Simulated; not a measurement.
# TlBiO3: one candidate of a structure search, part 2 of 2

The task: take a trial cell of TlBiO3 to zero force and stress.

DFT PBE, scalar-relativistic, plane waves, PAW. The steps go on from the part before.

## Step 3: Final relaxation

Input file input.yaml:

```yaml
crystal:
  lattice:
    - [4.34039364, 0.0, 0.0]
    - [0.0, 4.34039364, 0.0]
    - [0.0, 0.0, 4.34039364]
  atoms:
    - { symbol: Tl, position: [0.5, 0.5, 0.5] }
    - { symbol: Bi, position: [0.0, 0.0, 0.0] }
    - { symbol: O, position: [0.5, 0.0, 0.0] }
    - { symbol: O, position: [0.0, 0.5, 0.0] }
    - { symbol: O, position: [0.0, 0.0, 0.5] }
basis:
  ecutwfc: 420
kpoints:
  mp_grid: { grid: [10, 10, 10] }
hamiltonian:
  xc: pbe
scf:
  occupations: { method: gaussian, width: 0.1 }
output:
  forces: true
  stress: true
  eigenvalues: true
relax:
  adjacent_minimum: "off"
  f_tol: 0.01
  max_steps: 80
  cell: { stress_tol: 0.05 }
```

Command:

```console
> dft run input.yaml --threads 1 --pin off --max-ram 2048MiB --backend cpu --events-out ev --progress --plain --runs-dir out
```

Standard output:

```text
Warning: RAYON_NUM_THREADS=1 ignored (pool sized by the plan → 1); use --threads N
Engine: dft, x86_64-unknown-linux-gnu
Pseudopotentials: kind: paw
Pseudopotential: Tl, paw, valence charge 13, recommended cutoff 420 eV (normal), Tl.paw
Pseudopotential: Bi, paw, valence charge 15, recommended cutoff 420 eV (normal), Bi.paw
Pseudopotential: O, paw, valence charge 6, recommended cutoff 420 eV (normal), O.paw
Functional definition: PBE
  parameter kappa = 0.804
  parameter beta = 0.06672455060314922
  exchange = pbe_x(kappa = kappa, mu = beta*pi^2/3)
  correlation = pbe_c(beta = beta)
Crystal: 5 atoms, lattice volume = 81.769 Å³
Basis set: ecut = 420 eV, 1575 PW (Γ), exchange–correlation on 60×60×60 points (8 copies of the dense FFT grid, shifted against one another)
Bands: 28, of which v1, the nominal top of the filled ones, is band 23 counted from 1 (22 counted from 0)
Symmetry: 48 space group operations
Space group: Pm-3m (ITA 221), of the structure as read, at distance tolerance 4.3e-5 Å
k-points: 56 of 1000
Non-local potential: Tl, projectors of the file, l = 0: 2, l = 1: 2, l = 2: 2, l = 3: 1
Non-local potential: Bi, projectors of the file, l = 0: 2, l = 1: 2, l = 2: 2, l = 3: 2
Non-local potential: O, projectors of the file, l = 0: 2, l = 1: 2, l = 2: 1
PAW form: soft (Blöchl's): semilocal exchange-correlation on the pseudo side does not see the compensation charge
PAW one-centre angular grid: Tl, 590 points (default); XC on 64 Gauss nodes
PAW one-centre angular grid: Bi, 590 points (default); XC on 64 Gauss nodes
PAW one-centre angular grid: O, 110 points (default); XC on 64 Gauss nodes
Initial density: superposition of atomic densities (neutral atoms: chi_scale 0, normalization atom), corrected by the library's trained network
Initial wavefunctions: pseudopotential atomic-orbital guess
Functional: x = pbe(κ = 0.804, μ = 0.2195149727645171), c = pbe(β = 0.06672455060314922)
SCF iter   1: F=—  HF=-25538.946396 eV  |F-HF|=—  |Δ(HF+E_count)|=         —  Δρ=2.78e-3  dr2=6.57e-3  ethr=1.77e-3  ⟨swp⟩=6.2  Hψ=6898  notcnv=0
preconditioner: auto → Kerker (q_TF=auto, 2.479 Å⁻¹)  [metal: Δε(μ)=0.025 eV  Ē_g=15.546 eV  σ=0.100 eV  W_gap=0.14  n_scr=18 (ndim 8)  ℏωp=27.9 eV  f_vac=0.007  D(μ)=2.33/eV (n_scr^D=18)]
SCF iter   2: F=—  HF=-25538.946392 eV  |F-HF|=—  |Δ(HF+E_count)|=   3.61e-6  Δρ=1.27e-3  dr2=1.47e-3  ethr=1.43e-5  ⟨swp⟩=2.0  Hψ=2655  notcnv=0
SCF iter   3: F=—  HF=-25538.946283 eV  |F-HF|=—  |Δ(HF+E_count)|=   1.09e-4  Δρ=2.77e-4  dr2=7.38e-5  ethr=3.19e-6  ⟨swp⟩=2.1  Hψ=2103  notcnv=0
SCF iter   4: F=—  HF=-25538.945901 eV  |F-HF|=—  |Δ(HF+E_count)|=   3.82e-4  Δρ=5.30e-5  dr2=2.99e-6  ethr=1.60e-7  ⟨swp⟩=2.1  Hψ=2602  notcnv=0
SCF iter   5: F=—  HF=-25538.945900 eV  |F-HF|=—  |Δ(HF+E_count)|=   5.59e-7  Δρ=1.72e-5  dr2=3.87e-7  ethr=6.51e-9  ⟨swp⟩=2.2  Hψ=2307  notcnv=0
SCF iter   6: F=-25538.945900 eV  HF=-25538.945900 eV  |F-HF|=1.38e-8  |Δ(HF+E_count)|=   1.38e-8  Δρ=4.65e-6  dr2=3.61e-8  ethr=2.17e-10  ⟨swp⟩=7.8  Hψ=7512  notcnv=0
SCF 1 converged in 6 iterations: F = -25538.945900 eV  dr2 = 3.61e-8
relax step   1: F+E_penalty+E_count = -25538.94590026 eV  Δ(F+E_penalty+E_count) = +0.000e0 eV  max|allowed force component| = 7.402e-30 eV/Å  Δτ_max = 0.0000 Å  P = -1.874 GPa  Ω = 81.769 Å³  (6 SCF iters, dr2 threshold 1.00e-7 eV, accepted)
Crystal: 5 atoms, lattice volume = 79.899 Å³
Basis set: ecut = 420 eV, 1551 PW (Γ), exchange–correlation on 60×60×60 points (8 copies of the dense FFT grid, shifted against one another)
Initial density: handed on by an earlier stage of this run
Initial wavefunctions: those handed on with the density
iter 1 solved again at ethr=7.32e-6 eV; its pass at ethr=3.10e-3 eV (dr2=3.37e-3 eV) is discarded
SCF iter   1: F=—  HF=-25538.962378 eV  |F-HF|=—  |Δ(HF+E_count)|=         —  Δρ=2.11e-3  dr2=3.47e-3  ethr=7.32e-6  ⟨swp⟩=2.0  Hψ=8369  notcnv=0
preconditioner: auto → Kerker (q_TF=auto, 2.488 Å⁻¹)  [metal: Δε(μ)=0.039 eV  Ē_g=15.669 eV  σ=0.100 eV  W_gap=0.21  n_scr=18 (ndim 8)  ℏωp=28.2 eV  f_vac=0.004  D(μ)=2.31/eV (n_scr^D=18)]
SCF iter   2: F=—  HF=-25538.961701 eV  |F-HF|=—  |Δ(HF+E_count)|=   6.77e-4  Δρ=9.48e-4  dr2=9.50e-4  ethr=7.32e-6  ⟨swp⟩=2.2  Hψ=2467  notcnv=0
SCF iter   3: F=—  HF=-25538.961525 eV  |F-HF|=—  |Δ(HF+E_count)|=   1.76e-4  Δρ=2.85e-4  dr2=1.32e-4  ethr=2.07e-6  ⟨swp⟩=2.9  Hψ=2668  notcnv=0
SCF iter   4: F=—  HF=-25538.961113 eV  |F-HF|=—  |Δ(HF+E_count)|=   4.11e-4  Δρ=5.52e-5  dr2=5.10e-6  ethr=2.87e-7  ⟨swp⟩=2.3  Hψ=2438  notcnv=0
iter 5 did not close the SCF: its close was put off for the readings that it lacked (scf_convergence_deferred on its scf_iter line)
SCF iter   5: F=-25538.961112 eV  HF=-25538.961112 eV  |F-HF|=6.71e-8  |Δ(HF+E_count)|=   1.36e-6  Δρ=1.45e-5  dr2=2.88e-7  ethr=1.11e-8  ⟨swp⟩=2.4  Hψ=2410  notcnv=0
SCF iter   6: F=-25538.961112 eV  HF=-25538.961112 eV  |F-HF|=1.43e-8  |Δ(HF+E_count)|=   2.80e-8  Δρ=3.52e-6  dr2=1.08e-8  ethr=6.25e-10  ⟨swp⟩=3.2  Hψ=6204  notcnv=0
SCF 2 converged in 6 iterations: F = -25538.961112 eV  dr2 = 1.08e-8
relax step   2: F+E_penalty+E_count = -25538.96111195 eV  Δ(F+E_penalty+E_count) = -1.521e-2 eV  max|allowed force component| = 5.437e-30 eV/Å  Δτ_max = 0.0000 Å  P = +0.325 GPa  Ω = 79.899 Å³  energy of the carried Pulay correction = +5.897e-3 eV  (6 SCF iters, dr2 threshold 5.00e-7 eV, accepted)
Crystal: 5 atoms, lattice volume = 80.170 Å³
iter 1 solved again at ethr=1.77e-7 eV; its pass at ethr=3.10e-3 eV (dr2=8.15e-5 eV) is discarded
SCF iter   1: F=—  HF=-25538.960931 eV  |F-HF|=—  |Δ(HF+E_count)|=         —  Δρ=3.13e-4  dr2=7.64e-5  ethr=1.77e-7  ⟨swp⟩=2.1  Hψ=7933  notcnv=0
preconditioner: auto → Kerker (q_TF=auto, 2.487 Å⁻¹)  [metal: Δε(μ)=0.038 eV  Ē_g=15.646 eV  σ=0.100 eV  W_gap=0.20  n_scr=18 (ndim 8)  ℏωp=28.1 eV  f_vac=0.004  D(μ)=2.32/eV (n_scr^D=18)]
SCF iter   2: F=—  HF=-25538.960518 eV  |F-HF|=—  |Δ(HF+E_count)|=   4.13e-4  Δρ=1.45e-4  dr2=2.20e-5  ethr=1.66e-7  ⟨swp⟩=2.0  Hψ=2516  notcnv=0
SCF iter   3: F=—  HF=-25538.960514 eV  |F-HF|=—  |Δ(HF+E_count)|=   3.93e-6  Δρ=4.14e-5  dr2=2.71e-6  ethr=4.78e-8  ⟨swp⟩=2.2  Hψ=2214  notcnv=0
iter 4 did not close the SCF: its close was put off for the readings that it lacked (scf_convergence_deferred on its scf_iter line)
SCF iter   4: F=-25538.960513 eV  HF=-25538.960513 eV  |F-HF|=8.19e-8  |Δ(HF+E_count)|=   3.48e-7  Δρ=8.88e-6  dr2=1.24e-7  ethr=5.89e-9  ⟨swp⟩=2.3  Hψ=2374  notcnv=0
iter 5 did not close the SCF: its close was put off for the readings that it lacked (scf_convergence_deferred on its scf_iter line)
SCF iter   5: F=-25538.960513 eV  HF=-25538.960513 eV  |F-HF|=5.73e-9  |Δ(HF+E_count)|=   3.44e-8  Δρ=3.28e-6  dr2=1.15e-8  ethr=2.69e-10  ⟨swp⟩=2.2  Hψ=2650  notcnv=0
SCF iter   6: F=-25538.960513 eV  HF=-25538.960513 eV  |F-HF|=1.31e-10  |Δ(HF+E_count)|=  3.49e-10  Δρ=6.95e-7  dr2=6.45e-10  ethr=2.51e-11  ⟨swp⟩=1.9  Hψ=4599  notcnv=0
SCF 3 converged in 6 iterations: F = -25538.960513 eV  dr2 = 6.45e-10
relax step   3: F+E_penalty+E_count = -25538.96051340 eV  Δ(F+E_penalty+E_count) = +5.986e-4 eV  max|allowed force component| = 8.493e-30 eV/Å  Δτ_max = 0.0000 Å  P = -0.011 GPa  Ω = 80.170 Å³  energy of the carried Pulay correction = +5.034e-3 eV  (6 SCF iters, dr2 threshold 2.64e-7 eV, accepted)
Initial wavefunctions: pseudopotential atomic-orbital guess (no wavefunctions were taken with the density)
iter 1 solved again at ethr=9.56e-8 eV; its pass at ethr=3.10e-3 eV (dr2=4.40e-5 eV) is discarded
SCF iter   1: F=—  HF=-25538.956328 eV  |F-HF|=—  |Δ(HF+E_count)|=         —  Δρ=1.43e-4  dr2=2.43e-6  ethr=9.56e-8  ⟨swp⟩=3.9  Hψ=11481  notcnv=0
SCF iter   2: F=—  HF=-25538.955939 eV  |F-HF|=—  |Δ(HF+E_count)|=   3.89e-4  Δρ=6.97e-5  dr2=4.84e-7  ethr=5.27e-9  ⟨swp⟩=2.0  Hψ=2859  notcnv=0
SCF iter   3: F=—  HF=-25538.955940 eV  |F-HF|=—  |Δ(HF+E_count)|=   1.18e-6  Δρ=1.15e-5  dr2=3.65e-8  ethr=1.05e-9  ⟨swp⟩=2.0  Hψ=2579  notcnv=0
SCF iter   4: F=—  HF=-25538.955940 eV  |F-HF|=—  |Δ(HF+E_count)|=   2.70e-8  Δρ=1.22e-6  dr2=9.12e-10  ethr=7.94e-11  ⟨swp⟩=2.0  Hψ=2222  notcnv=0
SCF iter   5: F=—  HF=-25538.955940 eV  |F-HF|=—  |Δ(HF+E_count)|=  3.06e-10  Δρ=3.52e-7  dr2=2.24e-10  ethr=1.98e-12  ⟨swp⟩=2.1  Hψ=2125  notcnv=0
SCF iter   6: F=-25538.955940 eV  HF=-25538.955940 eV  |F-HF|=2.91e-11  |Δ(HF+E_count)|=  1.82e-11  Δρ=9.70e-8  dr2=2.26e-11  ethr=1.00e-12  ⟨swp⟩=4.0  Hψ=6400  notcnv=0
SCF 4 converged in 6 iterations: F = -25538.955940 eV  dr2 = 2.26e-11
relax step   4: F+E_penalty+E_count = -25538.95593983 eV  Δ(F+E_penalty+E_count) = +4.574e-3 eV  max|allowed force component| = 2.969e-29 eV/Å  Δτ_max = 0.0000 Å  P = -0.107 GPa  Ω = 80.170 Å³  stress off target by 1.07e-1 GPa  SCF on the basis re-selected at this cell (its energy is not comparable with the rows above)  (6 SCF iters)
basis re-selected at this cell: Δ(F+E_penalty+E_count) = +4.574e-3 eV, ΔP = -0.096 GPa vs the last step (what re-selecting the basis moved, of the pressure what is left beyond the Pulay correction that the steps carried, after the strain that the cell walked since its last selection, with what the two solves' SCF thresholds leave and, on support functions, any second-order correction that the steps lacked; it is no measure of the basis error at this ecutwfc). This SCF's stress stands 1.07e-1 GPa from its target on what of the cell is left free (relax.cell.stress_tol is 5.00e-2 GPa) and its largest allowed force component is 2.97e-29 eV/Å (relax.f_tol is 1.00e-2 eV/Å): not within both, so this SCF does not close the relaxation
Crystal: 5 atoms, lattice volume = 80.083 Å³
iter 1 solved again at ethr=1.92e-8 eV; its pass at ethr=3.10e-3 eV (dr2=8.81e-6 eV) is discarded
SCF iter   1: F=—  HF=-25538.956643 eV  |F-HF|=—  |Δ(HF+E_count)|=         —  Δρ=1.04e-4  dr2=8.32e-6  ethr=1.92e-8  ⟨swp⟩=2.1  Hψ=7927  notcnv=0
preconditioner: auto → Kerker (q_TF=auto, 2.487 Å⁻¹)  [metal: Δε(μ)=0.038 eV  Ē_g=15.653 eV  σ=0.100 eV  W_gap=0.20  n_scr=18 (ndim 8)  ℏωp=28.1 eV  f_vac=0.004  D(μ)=2.32/eV (n_scr^D=18)]
SCF iter   2: F=—  HF=-25538.956243 eV  |F-HF|=—  |Δ(HF+E_count)|=   4.00e-4  Δρ=4.45e-5  dr2=2.09e-6  ethr=1.81e-8  ⟨swp⟩=2.1  Hψ=2218  notcnv=0
SCF iter   3: F=—  HF=-25538.956243 eV  |F-HF|=—  |Δ(HF+E_count)|=   3.60e-7  Δρ=1.44e-5  dr2=3.26e-7  ethr=4.55e-9  ⟨swp⟩=2.8  Hψ=2564  notcnv=0
iter 4 did not close the SCF: its close was put off for the readings that it lacked (scf_convergence_deferred on its scf_iter line)
SCF iter   4: F=-25538.956243 eV  HF=-25538.956243 eV  |F-HF|=8.12e-9  |Δ(HF+E_count)|=   4.96e-8  Δρ=2.79e-6  dr2=1.24e-8  ethr=7.08e-10  ⟨swp⟩=2.3  Hψ=2393  notcnv=0
iter 5 did not close the SCF: its close was put off for the readings that it lacked (scf_convergence_deferred on its scf_iter line)
SCF iter   5: F=-25538.956243 eV  HF=-25538.956243 eV  |F-HF|=6.37e-10  |Δ(HF+E_count)|=   2.76e-9  Δρ=8.87e-7  dr2=1.31e-9  ethr=2.70e-11  ⟨swp⟩=2.1  Hψ=2248  notcnv=0
SCF iter   6: F=-25538.956243 eV  HF=-25538.956243 eV  |F-HF|=3.27e-11  |Δ(HF+E_count)|=  2.40e-10  Δρ=2.35e-7  dr2=4.93e-11  ethr=2.84e-12  ⟨swp⟩=1.9  Hψ=4661  notcnv=0
SCF 5 converged in 6 iterations: F = -25538.956243 eV  dr2 = 4.93e-11
relax step   5: F+E_penalty+E_count = -25538.95624253 eV  Δ(F+E_penalty+E_count) = -3.027e-4 eV  max|allowed force component| = 5.174e-30 eV/Å  Δτ_max = 0.0000 Å  P = -0.002 GPa  Ω = 80.083 Å³  energy of the carried Pulay correction = +2.732e-4 eV  (6 SCF iters, dr2 threshold 2.86e-8 eV, accepted)
iter 1 solved again at ethr=1.22e-7 eV; its pass at ethr=3.10e-3 eV (dr2=5.63e-5 eV) is discarded
SCF iter   1: F=—  HF=-25538.956310 eV  |F-HF|=—  |Δ(HF+E_count)|=         —  Δρ=1.21e-5  dr2=2.29e-8  ethr=1.22e-7  ⟨swp⟩=3.8  Hψ=11382  notcnv=0
eigensolver tolerance schedule: the retry pair's looser diagonalisation over-reported the residual by 2460.68 of it (diagonalisation noise at 0.11 of the residual, at the tolerance the schedule requests for it); recorded, not acted on — ethr = c·dr2/N_el stays at c = 1.0e-1
SCF iter   2: F=—  HF=-25538.955904 eV  |F-HF|=—  |Δ(HF+E_count)|=   4.06e-4  Δρ=5.94e-6  dr2=5.81e-9  ethr=4.97e-11  ⟨swp⟩=3.3  Hψ=3993  notcnv=0
SCF iter   3: F=—  HF=-25538.955904 eV  |F-HF|=—  |Δ(HF+E_count)|=   5.30e-9  Δρ=2.57e-6  dr2=7.81e-10  ethr=1.26e-11  ⟨swp⟩=2.0  Hψ=2494  notcnv=0
SCF iter   4: F=—  HF=-25538.955904 eV  |F-HF|=—  |Δ(HF+E_count)|=   2.08e-9  Δρ=5.21e-7  dr2=6.23e-11  ethr=1.70e-12  ⟨swp⟩=2.0  Hψ=2577  notcnv=0
iter 5 did not close the SCF: its close was put off for the readings that it lacked (scf_convergence_deferred on its scf_iter line)
SCF iter   5: F=-25538.955904 eV  HF=-25538.955904 eV  |F-HF|=1.46e-11  |Δ(HF+E_count)|=  8.73e-11  Δρ=1.01e-7  dr2=8.81e-12  ethr=1.00e-12  ⟨swp⟩=1.0  Hψ=1568  notcnv=0
iter 6 did not close the SCF: its close was put off for the readings that it lacked (scf_convergence_deferred on its scf_iter line)
SCF iter   6: F=-25538.955904 eV  HF=-25538.955904 eV  |F-HF|=1.09e-11  |Δ(HF+E_count)|=    0.00e0  Δρ=5.58e-8  dr2=1.48e-12  ethr=1.00e-12  ⟨swp⟩=1.0  Hψ=1568  notcnv=0
iter 7 did not close the SCF: its close was put off for the readings that it lacked (scf_convergence_deferred on its scf_iter line)
SCF iter   7: F=-25538.955904 eV  HF=-25538.955904 eV  |F-HF|=1.09e-11  |Δ(HF+E_count)|=  3.64e-12  Δρ=2.32e-8  dr2=2.10e-13  ethr=1.00e-12  ⟨swp⟩=1.0  Hψ=1568  notcnv=0
iter 8 did not close the SCF: its close was put off for the readings that it lacked (scf_convergence_deferred on its scf_iter line)
SCF iter   8: F=-25538.955904 eV  HF=-25538.955904 eV  |F-HF|=1.46e-11  |Δ(HF+E_count)|=  3.64e-12  Δρ=5.66e-9  dr2=1.23e-14  ethr=1.00e-12  ⟨swp⟩=1.0  Hψ=1568  notcnv=0
SCF iter   9: F=-25538.955904 eV  HF=-25538.955904 eV  |F-HF|=3.64e-12  |Δ(HF+E_count)|=  3.64e-12  Δρ=7.06e-10  dr2=4.09e-16  ethr=1.00e-12  ⟨swp⟩=1.9  Hψ=3526  notcnv=0
SCF 6 converged in 9 iterations: F = -25538.955904 eV  dr2 = 4.09e-16
relax step   6: F+E_penalty+E_count = -25538.95590419 eV  Δ(F+E_penalty+E_count) = +3.383e-4 eV  max|allowed force component| = 1.049e-29 eV/Å  Δτ_max = 0.0000 Å  P = -0.006 GPa  Ω = 80.083 Å³  stress off target by 5.53e-3 GPa  SCF on the basis re-selected at this cell (its energy is not comparable with the rows above)  (9 SCF iters)
basis re-selected at this cell: Δ(F+E_penalty+E_count) = +3.383e-4 eV, ΔP = -0.003 GPa vs the last step (what re-selecting the basis moved, of the pressure what is left beyond the Pulay correction that the steps carried, after the strain that the cell walked since its last selection, with what the two solves' SCF thresholds leave and, on support functions, any second-order correction that the steps lacked; it is no measure of the basis error at this ecutwfc). This SCF's stress stands 5.53e-3 GPa from its target on what of the cell is left free (relax.cell.stress_tol is 5.00e-2 GPa) and its largest allowed force component is 1.05e-29 eV/Å (relax.f_tol is 1.00e-2 eV/Å): within both
SCF converged after 9 iterations
Free energy (F): -25538.955904 eV
Harris-Foulkes:  -25538.955904 eV  (|F-HF|=3.64e-12)
Internal energy: -25538.944304 eV  (E = F + TS)
E sigma→0 (E₀):  -25538.950104 eV
Entropy (-TS):   -0.011600 eV (-2.320 meV/atom)
Fermi energy:    8.214945 eV
--- Per-component energies (eV) ---
  E_band       = -92.328919
  E_kinetic    = 1154.064140
  E_local      = -3289.877856  (includes V_loc(G=0)·N_el)
  E_nonlocal   = 1032.003378
  E_hartree    = 1123.359593
  E_xc         = -599.040366
  E_vxc        = -563.297052  (∫ρ·V_xc dr)
  E_paw        = -21305.853718  (= ΣΔE_a)
  E_vpaw       = -671.947112  (= ΣTr[D̂ρ^β])
  E_aug_tail   = 0.006397  (compensation charges beyond the density's cutoff)
  E_ewald      = -3653.605873
  E_smearing   = -0.011600  (= −TS)
  E_closure    = 0.000000  (closes the sum)
  Σ components = -25538.955904   (vs F -25538.955904, Δ=0.00e0)
--- Forces (eV/Å), atoms counted from 1 ---
  atom   1  Tl    -0.00000000    -0.00000000     0.00000000
  atom   2  Bi    -0.00000000    -0.00000000    -0.00000000
  atom   3  O      0.00000000     0.00000000     0.00000000
  atom   4  O     -0.00000000    -0.00000000    -0.00000000
  atom   5  O      0.00000000     0.00000000     0.00000000
  max |Σ_I F_I| component: 1.06e-29 eV/Å
--- Stress (GPa, compression-positive) ---
       -0.005530      -0.000000       0.000000
       -0.000000      -0.005530      -0.000000
        0.000000      -0.000000      -0.005530
  P = ⅓ Tr σ = -0.0055 GPa (-0.055 kbar)
--- Band table (eV; the first three rows and the last of 56) ---
  k-point 0: bands = ["-14.3248", "-14.3248", "-13.7962", "-13.7962", "-13.7962", "-10.0985", "-7.2205", "-7.2205", "-0.9577", "-0.9577", "-0.9286", "-0.9286", "-0.9286", "2.7953", "2.7953", "2.7953", "3.1116", "4.9887", "6.7591", "6.7591", "6.7591", "7.0605", "7.0605", "7.0605", "15.9240", "15.9240", "15.9240", "18.4662"]
  k-point 1: bands = ["-14.3247", "-14.3064", "-13.7972", "-13.7972", "-13.7961", "-10.0606", "-7.3196", "-7.2188", "-0.9629", "-0.9520", "-0.9360", "-0.9360", "-0.9285", "2.0263", "2.8265", "2.8265", "3.8744", "5.0651", "6.7602", "6.7602", "6.9863", "7.0513", "7.0571", "7.0571", "15.4237", "15.8578", "15.8578", "18.5754"]
  k-point 2: bands = ["-14.3244", "-14.2577", "-13.7999", "-13.7999", "-13.7960", "-9.9459", "-7.5949", "-7.2143", "-0.9767", "-0.9551", "-0.9551", "-0.9369", "-0.9282", "1.3291", "2.9099", "2.9099", "4.0504", "5.8880", "6.7544", "6.7544", "7.0279", "7.0553", "7.0553", "7.5286", "14.4443", "15.6824", "15.6824", "18.1098"]
  k-point 55: bands = ["-13.9974", "-13.9974", "-13.8178", "-13.8178", "-13.8178", "-8.5689", "-8.5689", "-8.5689", "-3.3504", "-0.9135", "-0.9135", "-0.9135", "-0.8754", "-0.8754", "5.2430", "5.2430", "5.2430", "5.5896", "6.8350", "6.8350", "7.8659", "7.8659", "7.8659", "12.6553", "13.1840", "13.1840", "13.1840", "14.9936"]
--- Relaxed structure (4 steps of the walk, 4 accepted, 2 SCFs on fresh bases) ---
  F+E_penalty+E_count = -25538.95590419 eV   max|allowed force component| = 1.049e-29 eV/Å   (the final SCF, on the basis selected at the relaxed cell)
  cell:  # Å, volume = 80.0832 Å³
    - [4.310361838140218, -3.5308715647099323e-34, -1.2839532962581572e-34]
    - [-9.62964972193618e-35, 4.310361838140218, -6.419766481290786e-35]
    - [-1.2839532962581572e-34, -6.419766481290786e-35, 4.310361838140218]
  atoms:
    - { symbol: Tl, position: [0.5, 0.5, 0.5] }
    - { symbol: Bi, position: [5.269203668305692e-36, 3.928792209368529e-37, -3.2354759366635207e-37] }
    - { symbol: O, position: [0.5, 5.084319329635411e-37, 1.3866325443372155e-37] }
    - { symbol: O, position: [6.193625364500792e-36, 0.5, 1.3866325442026819e-37] }
    - { symbol: O, position: [7.580257908773269e-36, 3.92879220931808e-37, 0.5] }
```

Wall time 31 s (1 thread of Intel Xeon Platinum 8375C at 2.90GHz (Ice Lake), shared host); peak memory 0.47 GiB.

The steps of the relaxation:

| step | energy from step 1 (eV/cell) | largest force component (eV/Å) | pressure (GPa) | volume (Å³) |
| --- | --- | --- | --- | --- |
| 1 | 0.0000 | 0.0000 | -1.87 | 81.77 |
| 2 | -0.0152 | 0.0000 | 0.32 | 79.90 |
| 3 | -0.0146 | 0.0000 | -0.01 | 80.17 |
| 4 | -0.0100 | 0.0000 | -0.11 | 80.17 |
| 5 | -0.0103 | 0.0000 | 0.00 | 80.08 |
| 6 | -0.0100 | 0.0000 | -0.01 | 80.08 |

Step 1 is the start. Steps 4, 6 each repeat the geometry before them on a plane-wave basis chosen anew, so the energy can jump there without any move.

|  | before | after | change |
| --- | --- | --- | --- |
| a (Å) | 4.340 | 4.310 | -0.7 % |
| b (Å) | 4.340 | 4.310 | -0.7 % |
| c (Å) | 4.340 | 4.310 | -0.7 % |
| volume (Å³/atom) | 16.35 | 16.02 | -2.1 % |
| shortest distance (Å) | 2.170 | 2.155 | -0.7 % |
| space group (0.01 Å) | Pm-3m | Pm-3m | same |

The run keeps the 48 symmetry operations of the start, so it could not have lowered the symmetry.

## Step 4: Outcome

What follows sums up all 2 parts. Changes of volume or cell count from the first structure of part 1.

```
                                                              quantity                                                                      value
                                symmetry at the end (tolerance 0.05 Å)                                                space group Pm-3m (No. 221)
                                                     conventional cell  a = 4.310 Å, b = 4.310 Å, c = 4.310 Å, α = 90.00°, β = 90.00°, γ = 90.00°
                                                                volume                                                              16.02 Å³/atom
energy over the elements (uncorrected; H, N, O, F and Cl as molecules)                                                              -0.67 eV/atom
                                                       gap on the mesh                                                               none (metal)
```

What this shows: The space group Pm-3m (No. 221) is kept, and the volume per atom shrinks by 2.1 % from the first guess. It lies below the elements, which doesn't yet make it stable: competing phases were not computed in this session. No finished test with a distortion of lower symmetry is shown, so the end may be a saddle point. The runs treat Bi, Tl without spin-orbit coupling.
